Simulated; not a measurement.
# Calcium, hcp: HSE06 at the PBE geometry

Aim: see what exact exchange does to the levels, and what it costs. Spin polarisation is left out. The geometry was relaxed under PBE beforehand and is kept. Exact exchange is dear, so the k-mesh is coarse, and PBE is run on the same mesh for comparison.

Method: DFT, plane waves (420 eV) with PBE-made PAW files, scalar-relativistic; functionals as named at each step, in the unnamed code.

## Step 1: The starting structure

The structure is hexagonal, space group P6_3/mmc (No. 194). Conventional cell: a = 3.906 Å, b = 3.906 Å, c = 6.421 Å, α = 90.00°, β = 90.00°, γ = 120.00°. Ca (site symmetry -6m2) has 12 Ca at 3.91 to 3.92 Å as nearest neighbours.

As a file:

```cif
data_structure
_symmetry_space_group_name_H-M 'P 1'
_symmetry_Int_Tables_number 1
_cell_length_a 3.9060
_cell_length_b 3.9060
_cell_length_c 6.4215
_cell_angle_alpha 90.000
_cell_angle_beta 90.000
_cell_angle_gamma 120.000
_cell_volume 84.85
loop_
_atom_site_label
_atom_site_type_symbol
_atom_site_fract_x
_atom_site_fract_y
_atom_site_fract_z
_atom_site_occupancy
Ca1 Ca 0.33333 0.66667 0.25000 1
Ca2 Ca 0.66667 0.33333 0.75000 1
```

## Step 2: PBE on the coarse mesh

The run with PBE.

input.yaml

```yaml
crystal:
  lattice:
    - [3.9060361967, 0.0, 0.0]
    - [-1.9530180984, 3.3827265745, 0.0]
    - [0.0, 0.0, 6.4214640744]
  atoms:
    - { symbol: Ca, position: [0.3333333333, 0.6666666667, 0.25] }
    - { symbol: Ca, position: [0.6666666667, 0.3333333333, 0.75] }
hamiltonian:
  xc: pbe
  pseudopotentials:
    kind: paw
    paw:
      Ca: "pseudopotentials/Ca.paw"
basis:
  ecutwfc: 420
  fft_grid_basis: typed
kpoints:
  mp_grid: { grid: [5, 5, 3], shift: [0, 0, 0] }
magnetization:
  spin_polarized: false
scf:
  occupations: { method: fermi_dirac, width: 0.1 }
```

On the command line:

```bash
$ dft run input.yaml --threads 4 --pin off --max-ram 8192MiB --backend cpu --events-out ev --progress --plain --runs-dir out
```

Output (excerpt; [...] marks lines left out):

```text
Warning: RAYON_NUM_THREADS=4 ignored (pool sized by the plan → 4); use --threads N
[...]
Pseudopotentials: kind: paw
Pseudopotential: Ca, paw, valence charge 10, recommended cutoff 420 eV (normal), <dir>
Functional definition: PBE
[...]
Crystal: 2 atoms, lattice volume = 84.847 Å³
Basis set: ecut = 420 eV, 1689 PW (Γ)
Bands: 14, of which v1, the nominal top of the filled ones, is band 10 counted from 1 (9 counted from 0)
Symmetry: 24 space group operations
Space group: P63/mmc (ITA 194), of the structure as read, at distance tolerance 4.4e-5 Å
k-points: 10 of 75
[...]
SCF iter   1: F=—  HF=-3633.757107 eV  |F-HF|=—  |Δ(HF+E_count)|=         —  Δρ=1.19e-3  dr2=2.29e-3  ethr=1.77e-3  ⟨swp⟩=6.6  Hψ=882  notcnv=0
[...]
SCF iter   6: F=-3633.757508 eV  HF=-3633.757508 eV  |F-HF|=4.46e-11  |Δ(HF+E_count)|=   2.84e-8  Δρ=1.40e-6  dr2=2.27e-9  ethr=1.62e-10  ⟨swp⟩=1.0  Hψ=342  notcnv=0
[...]
SCF converged after 6 iterations
Free energy (F): -3633.757508 eV
[...]
E sigma→0 (E₀):  -3633.721134 eV
Entropy (-TS):   -0.072748 eV (-36.374 meV/atom)
Fermi energy:    4.914692 eV
[...]
```

Run time: 0.23 s. Hardware: 4 threads of Arm Neoverse V2, shared host; peak memory 0.27 GiB.

## Step 3: HSE06, coarse mesh

The run with HSE06.

input.yaml: that of step 2 with these lines changed.

```diff
@@ -9,3 +9,3 @@
 hamiltonian:
-  xc: pbe
+  xc: hse06
   pseudopotentials:
@@ -23 +23,6 @@
   occupations: { method: fermi_dirac, width: 0.1 }
+output:
+  write_density: true
+  write_potential: true
+  elf: true
+  volumetric_format: npy
```

On the command line:

```bash
$ dft run input.yaml --threads 4 --pin off --max-ram 8192MiB --backend cpu --events-out ev --progress --plain --runs-dir out
```

Output:

```text
Warning: RAYON_NUM_THREADS=4 ignored (pool sized by the plan → 4); use --threads N
Engine: dft, aarch64-unknown-linux-gnu
[... 2 set-up lines as earlier in the session ...]
Functional definition: HSE06
  parameter a = 0.25
  parameter omega = 0.11/bohr
  exchange = pbe_x - a*pbe_x_sr(omega) + a*exact_x_sr(omega)
  correlation = pbe_c
Crystal: 2 atoms, lattice volume = 84.847 Å³
Basis set: ecut = 420 eV, 1689 PW (Γ)
Bands: 14, of which v1, the nominal top of the filled ones, is band 10 counted from 1 (9 counted from 0)
[... 2 set-up lines as earlier in the session ...]
k-points: 10 of 75
Non-local potential: Ca, projectors of the file, l = 0: 3, l = 1: 2, l = 2: 2
PAW form: soft (Blöchl's): semilocal exchange-correlation on the pseudo side does not see the compensation charge
PAW frozen core: Ca, regenerated for the run's functional, and the local potential with it (the file was generated under x = pbe(κ = 0.804, μ = 0.2195149727645171), c = pbe(β = 0.06672455060314922))
PAW one-centre angular grid: Ca, 110 points (default); XC on 64 Gauss nodes
Initial density: superposition of atomic densities (neutral atoms: chi_scale 0, normalization atom), corrected by the library's trained network
Initial wavefunctions: pseudopotential atomic-orbital guess
Functional: x = pbe(κ = 0.804, μ = 0.2195149727645171), c = pbe(β = 0.06672455060314922), warm-up for x = pbe(κ = 0.804, μ = 0.2195149727645171) + 0.25 (exact − pbe) at short range (hse, ω = 0.20786987370883472 Å⁻¹), c = pbe(β = 0.06672455060314922); HSE06 as pw.x's `hse` composes it (authors' and Libxc's form: `xc: wpbeh`)
SCF iter   1: F=—  HF=-3633.757553 eV  |F-HF|=—  |Δ(HF+E_count)|=         —  Δρ=1.22e-3  dr2=2.34e-3  ethr=1.77e-3  ⟨swp⟩=14.5  Hψ=893  notcnv=1
preconditioner: auto → Kerker (q_TF=auto, 2.144 Å⁻¹)  [metal: Δε(μ)=0.194 eV  Ē_g=2.552 eV  σ=0.100 eV  W_gap=0.44  n_scr=22 (ndim 8)  ℏωp=8.1 eV  f_vac=0.000  D(μ)=2.01/eV (n_scr^D=10)]
SCF iter   2: F=—  HF=-3633.758322 eV  |F-HF|=—  |Δ(HF+E_count)|=   7.69e-4  Δρ=8.12e-4  dr2=1.18e-3  ethr=1.17e-5  ⟨swp⟩=4.9  Hψ=432  notcnv=0  defer=1
iter 3 solved again at ethr=2.45e-7 eV; its pass at ethr=5.89e-6 eV (dr2=4.91e-5 eV) is discarded
SCF iter   3: F=—  HF=-3633.758215 eV  |F-HF|=—  |Δ(HF+E_count)|=   1.07e-4  Δρ=2.24e-4  dr2=5.05e-5  ethr=2.45e-7  ⟨swp⟩=4.8  Hψ=623  notcnv=0
SCF iter   4: F=—  HF=-3633.758206 eV  |F-HF|=—  |Δ(HF+E_count)|=   9.23e-6  Δρ=1.03e-4  dr2=4.53e-6  ethr=2.45e-7  ⟨swp⟩=3.6  Hψ=336  notcnv=0
SCF iter   5: F=—  HF=-3633.758204 eV  |F-HF|=—  |Δ(HF+E_count)|=   2.35e-6  Δρ=2.09e-5  dr2=1.81e-7  ethr=2.26e-8  ⟨swp⟩=4.6  Hψ=368  notcnv=0
SCF iter   6: F=—  HF=-3633.758204 eV  |F-HF|=—  |Δ(HF+E_count)|=   2.32e-7  Δρ=3.76e-6  dr2=8.16e-9  ethr=9.04e-10  ⟨swp⟩=5.6  Hψ=409  notcnv=0
SCF iter   7: F=-3633.758204 eV  HF=-3633.758204 eV  |F-HF|=8.78e-11  |Δ(HF+E_count)|=   3.53e-9  Δρ=6.18e-7  dr2=4.30e-10  ethr=4.08e-11  ⟨swp⟩=5.1  Hψ=417  notcnv=0
SCF 1 converged in 7 iterations: F = -3633.758204 eV  dr2 = 4.30e-10
Initial density: handed on by an earlier stage of this run
Initial wavefunctions: those handed on with the density
Functional: x = pbe(κ = 0.804, μ = 0.2195149727645171) + 0.25 (exact − pbe) at short range (hse, ω = 0.20786987370883472 Å⁻¹), c = pbe(β = 0.06672455060314922); HSE06 as pw.x's `hse` composes it (authors' and Libxc's form: `xc: wpbeh`)
Exchange kernel: α = 0.2500, screened, ω = 0.2079 Å⁻¹, Wigner–Seitz truncation, v(0) = 1044.1966 eV·Å³, q-mesh 5×5×3, nearest image of the exchange supercell L = 19.26 Å, pair-density grid 18×18×30, without the augmentation charges, whose exchange is taken in its separable form by FFT convolution over the k-point mesh (sized by the pseudopotential files, 24×24×45 at the most), smooth part of the exact exchange by density-matrix convolution
Frozen-core exchange: fock
iter 1 solved again at ethr=1.56e-5 eV; its pass at ethr=1.00e-1 eV (dr2=3.12e-3 eV) is discarded
SCF iter   1: F=—  HF=-3635.269801 eV  |F-HF|=—  |Δ(HF+E_count)|=         —  Δρ=2.54e-3  dr2=1.12e-2  ethr=1.56e-5  ⟨swp⟩=6.3  Hψ=763  notcnv=0
eigensolver tolerance schedule calibrated: the retry pair's looser diagonalisation under-reported the residual by θ = 0.69 (0.18/decade); ethr = c·dr2/N_el runs at the constant in force after the calibration composes with the one it found (an armed cap, an earlier calibration), c = 3.0e-2
preconditioner: auto → none  [insulator: Δε(μ)=0.383 eV  Ē_g=3.321 eV  σ=0.100 eV  W_gap=0.59  n_scr=22 (ndim 8)  ℏωp=8.1 eV  f_vac=0.000  D(μ)=1.23/eV (n_scr^D=2)]
SCF iter   2: F=—  HF=-3635.264539 eV  |F-HF|=—  |Δ(HF+E_count)|=   5.26e-3  Δρ=1.04e-3  dr2=2.20e-3  ethr=1.53e-5  ⟨swp⟩=3.8  Hψ=440  notcnv=0
SCF iter   3: F=—  HF=-3635.276923 eV  |F-HF|=—  |Δ(HF+E_count)|=   1.24e-2  Δρ=5.80e-4  dr2=4.17e-4  ethr=1.65e-6  ⟨swp⟩=5.3  Hψ=457  notcnv=0
SCF iter   4: F=—  HF=-3635.276766 eV  |F-HF|=—  |Δ(HF+E_count)|=   1.58e-4  Δρ=1.61e-4  dr2=7.65e-5  ethr=5.92e-7  ⟨swp⟩=3.8  Hψ=354  notcnv=0
SCF iter   5: F=-3635.277288 eV  HF=-3635.277292 eV  |F-HF|=4.11e-6  |Δ(HF+E_count)|=   5.27e-4  Δρ=9.25e-5  dr2=1.10e-5  ethr=2.53e-8  ⟨swp⟩=5.5  Hψ=492  notcnv=0
SCF 2 stopped early in 5 iterations: F = -3635.277288 eV  dr2 = 1.10e-5
hybrid outer 1: dexx = +1.647e-2 eV, tail = 4.88e-5 eV
Exchange kernel: α = 0.2500, screened, ω = 0.2079 Å⁻¹, Wigner–Seitz truncation, v(0) = 1044.1966 eV·Å³, q-mesh 5×5×3, nearest image of the exchange supercell L = 19.26 Å, pair-density grid 18×18×30, without the augmentation charges, whose exchange is taken in its separable form by FFT convolution over the k-point mesh (sized by the pseudopotential files, 24×24×45 at the most), smooth part of the exact exchange by density-matrix convolution
Frozen-core exchange: fock
SCF iter   1: F=—  HF=-3635.277307 eV  |F-HF|=—  |Δ(HF+E_count)|=         —  Δρ=3.74e-5  dr2=1.57e-6  ethr=1.22e-6  ⟨swp⟩=4.3  Hψ=343  notcnv=0
preconditioner: auto → none  [insulator: Δε(μ)=0.388 eV  Ē_g=3.305 eV  σ=0.100 eV  W_gap=0.59  n_scr=22 (ndim 8)  ℏωp=8.1 eV  f_vac=0.000  D(μ)=1.22/eV (n_scr^D=2)]
SCF iter   2: F=—  HF=-3635.277309 eV  |F-HF|=—  |Δ(HF+E_count)|=   2.02e-6  Δρ=2.04e-5  dr2=5.09e-7  ethr=6.87e-9  ⟨swp⟩=5.1  Hψ=348  notcnv=0
SCF iter   3: F=—  HF=-3635.277309 eV  |F-HF|=—  |Δ(HF+E_count)|=   1.63e-7  Δρ=7.33e-6  dr2=1.38e-7  ethr=2.16e-9  ⟨swp⟩=3.7  Hψ=329  notcnv=0
iter 4 solved again at ethr=1.63e-11 eV; its pass at ethr=2.26e-10 eV (dr2=3.26e-9 eV) is discarded
SCF iter   4: F=-3635.277310 eV  HF=-3635.277310 eV  |F-HF|=1.64e-9  |Δ(HF+E_count)|=   4.75e-7  Δρ=2.45e-6  dr2=8.93e-9  ethr=1.63e-11  ⟨swp⟩=2.7  Hψ=725  notcnv=0  defer=3
SCF 3 converged in 4 iterations: F = -3635.277310 eV  dr2 = 8.93e-9
hybrid outer 2: dexx = +2.343e-6 eV, tail = 2.33e-8 eV, Δε = 4.45e-3 eV (about 1.37e-4 eV left of the loop's levels)
hybrid SCF converged: 2 outer / 9 inner (+7 warm-up), last move |dexx| = 2.34e-6 eV, tail = 2.33e-8 eV
Stability not checked: this state was not tested for a lower state beside it, because the functional holds exact exchange (a hybrid, or Hartree-Fock), whose exchange loop this test does not read (fock_operator; see scf.lower_state_search)
Free energy (F): -3635.277310 eV
Frozen-core exchange: fock
Harris-Foulkes:  -3635.277310 eV  (|F-HF|=1.64e-9)
Internal energy: -3635.232850 eV  (E = F + TS)
E sigma→0 (E₀):  -3635.255080 eV
Entropy (-TS):   -0.044460 eV (-22.230 meV/atom)
Fermi energy:    5.066285 eV
--- Per-component energies (eV) ---
  E_band       = -391.879657
  E_kinetic    = 550.202853
  E_local      = -1695.494447  (includes V_loc(G=0)·N_el)
  E_nonlocal   = 126.453841
  E_hartree    = 565.962016
  E_xc         = -217.152205
  E_vxc        = -268.403813  (∫ρ·V_xc dr)
  E_exx        = -55.583825  (= α·E_x^exact, valence–valence)
  E_paw        = -1716.875269  (= ΣΔE_a)
  E_vpaw       = -125.395912  (= ΣTr[D̂ρ^β])
  E_aug_tail   = -0.000012  (compensation charges beyond the density's cutoff)
  E_ewald      = -1192.441351
  E_core_change = -0.304451  (= ΣΔE_core)
  E_smearing   = -0.044460  (= −TS)
  E_closure    = -0.000000  (closes the sum)
  Σ components = -3635.277310   (vs F -3635.277310, Δ=0.00e0)
--- Band table (eV; the first three rows and the last of 10) ---
  k-point 0: bands = ["-40.7312", "-40.7179", "-20.2842", "-20.1682", "-20.1682", "-20.1495", "-20.1495", "-20.1433", "0.1261", "3.9038", "4.5144", "8.1168", "8.1429"]
  k-point 1: bands = ["-40.7279", "-40.7213", "-20.2499", "-20.1794", "-20.1635", "-20.1635", "-20.1542", "-20.1542", "0.6626", "2.1436", "6.1644", "7.5545", "8.0894"]
  k-point 2: bands = ["-40.7269", "-40.7160", "-20.2663", "-20.2061", "-20.1892", "-20.1795", "-20.1562", "-20.1499", "0.8216", "4.5658", "4.7290", "7.0700", "7.8214"]
  k-point 9: bands = ["-40.7153", "-40.7141", "-20.2738", "-20.2638", "-20.2231", "-20.2064", "-20.1831", "-20.1716", "4.5705", "4.5864", "5.3289", "5.5680", "6.3837"]
  guard bands above this table: 1 of the run's 14 bands, where the rule asks 2: the bands that hold charge and the lowest empty level above them stay in the table. The solve was not asked for them (output.publish_guard_bands: true or output.eigenvalues: true publishes all)
```

It took 4 s on 4 threads of Arm Neoverse V2, shared host; peak memory 0.88 GiB.

Density in the ac plane at y = 0.333 (fractional), which holds Ca.

Values in e/Å³, 12 rows by 8 columns:
```
0.06 0.05 0.05 0.06 0.11 0.23 0.19 0.08
0.07 0.05 0.05 0.11 0.87 3.04 2.44 0.45
0.09 0.05 0.06 0.19 2.14 6.35 5.44 1.08
0.07 0.05 0.05 0.11 0.84 3.00 2.40 0.44
0.06 0.05 0.05 0.06 0.11 0.24 0.20 0.08
0.05 0.05 0.05 0.05 0.06 0.06 0.06 0.06
0.06 0.06 0.06 0.06 0.06 0.06 0.06 0.06
0.07 0.10 0.09 0.06 0.06 0.06 0.06 0.06
0.09 0.17 0.15 0.07 0.06 0.06 0.06 0.06
0.07 0.10 0.09 0.06 0.06 0.06 0.06 0.06
0.06 0.06 0.06 0.05 0.06 0.06 0.06 0.06
0.05 0.05 0.05 0.05 0.06 0.06 0.06 0.06
```
Columns run along a and rows up along c, over one cell in 8 and 12 even steps from the bottom left corner. Atoms in the plane (fractional): Ca at (0.67, 0.75).

ELF in the same plane.

Ten even steps from '0' (0.05) to '9' (0.86):
```
45665310000001
14653000344200
02541016999840
01430049999982
01330059989993
01430049999982
02541016999840
14653000354200
45665310000001
55555543211234
43223455555555
10001245677653
00000024666531
00000013566520
00110002566420
00000013566520
00000024676531
10001245677653
43223455555555
55555543211234
```
Columns run along a and rows up along c, over one cell in 14 and 20 even steps from the bottom left corner. Atoms in the plane (fractional): Ca at (0.67, 0.75).

Both are smooth PAW fields of the valence electrons: close to the nuclei they are not physical.

Maxima of ELF outside the ion cores: 0.63 between the atoms, 2.3 Å from Ca.

## Step 4: Side by side

```csv
functional,gap on the mesh,Fermi energy (eV),SCF cycles,exchange loops,CPU time
PBE,none (levels filled in part),4.915,6,-,0.6 s
HSE06,none (levels filled in part),5.066,16,2,13 s
```

## Step 5: Summary of results

| quantity | value |
| --- | --- |
| PBE: gap | none (levels filled in part) |
| HSE06: gap | none (levels filled in part) |
| HSE06: SCF cycles, exchange loops | 16, 2 |
| HSE06: CPU time over that of PBE | 22 |
| HSE06: relative to fcc | -9 meV/atom |

In words: Neither PBE nor HSE06 shows a clean gap on this mesh. The hybrid took 22 times as much CPU time as PBE on the same settings. The exchange operator of HSE06 was renewed in 2 outer loops. To compare with dense-mesh energies, the change of PBE from this mesh and smearing to its dense run (+4.9 meV/atom, from a run not shown) is added. Under HSE06 it lies 9 meV/atom below fcc (computed apart in the same way); on such meshes a few tens of meV are uncertain for metals. Absolute energies differ from functional to functional, by eV per atom at times, and say nothing by themselves.
